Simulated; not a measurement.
CH₈AlGeN, SMILES [CH3][GeH]([NH2])[AlH2]: vertical energies of changing the electron count, run with the Python package of the program (0.2.0).

The script, `ip.py`:
```python
'''Vertical ionisation energy and electron affinity of CH8AlGeN.'''

import dft as az

SETTINGS = {
    'basis': 'def2-SVPD',
    'functional': 'R2SCAN0',
}


def energy(molecule, charge=0, unpaired=0):
    calc = molecule.calculation().basis(gaussian=SETTINGS['basis']).functional(SETTINGS['functional'])
    if charge:
        calc = calc.charge(charge)
    if unpaired:
        calc = calc.spin('collinear', total=unpaired)
    report = calc.run(threads=1).report
    if report['published_state_doubts']:
        print('  doubts:', report['published_state_doubts'])
    return report['free_energy_ev']

GEOMETRY = '''
C    -0.91140    1.47970    0.01690
Ge   -0.44050   -0.31630   -0.35190
N     0.66620   -0.35840   -1.84240
Al    0.79820   -1.19890    1.59520
H    -0.05300    2.12450    0.19580
H    -1.48690    1.95250   -0.88120
H    -1.60820    1.55460    0.88870
H    -1.66090   -1.14670   -0.64800
H     1.55620    0.20050   -1.52650
H     1.00090   -1.35210   -1.92210
H     0.13290   -2.49020    2.37590
H     2.08340   -0.50440    2.13370
'''


def main() -> None:
    molecule = az.Crystal.molecule()
    for line in GEOMETRY.strip().splitlines():
        symbol, *xyz = line.split()
        molecule = molecule.atom(symbol, [float(v) for v in xyz])

    # delta-SCF style differences, no relaxation
    parent = energy(molecule, 0, 0)
    cation = energy(molecule, 1, 1)
    print(f'E(N)   = {parent:.5f} eV')
    print(f'E(N-1) = {cation:.5f} eV  (1 unpaired)')
    print(f'vertical ionisation energy {cation - parent:.3f} eV')
    anion = energy(molecule, -1, 1)
    print(f'E(N+1) = {anion:.5f} eV  (1 unpaired)')
    print(f'vertical electron affinity {parent - anion:.3f} eV' + ('' if anion < parent else ' (unbound in this basis)'))
    print(f'fundamental gap IP - EA = {cation + anion - 2 * parent:.3f} eV')


if __name__ == '__main__':
    main()
```

What does it cost to change the electron count at this fixed geometry?

At this unrelaxed geometry removing an electron costs 8.28 eV and adding one releases 0.63 eV.

What the script printed:

```console
$ python ip.py
E(N)   = -65757.85730 eV
E(N-1) = -65749.57987 eV  (1 unpaired)
vertical ionisation energy 8.277 eV
E(N+1) = -65758.48941 eV  (1 unpaired)
vertical electron affinity 0.632 eV
fundamental gap IP - EA = 7.645 eV
```

Total energies depend on the basis set; only differences at equal settings carry meaning. The geometry is a force-field or estimated start, not a minimum of this method, and the basis set is short of its limit. All parts are taken at fixed geometry, without zero-point energy. At an unrelaxed start these energies can be a whole eV from those at the minimum, and a small affinity can change sign. Hardware and time: 87 s on 1 thread of Arm Neoverse V1, with other jobs on the host, peak memory 0.7 GiB.
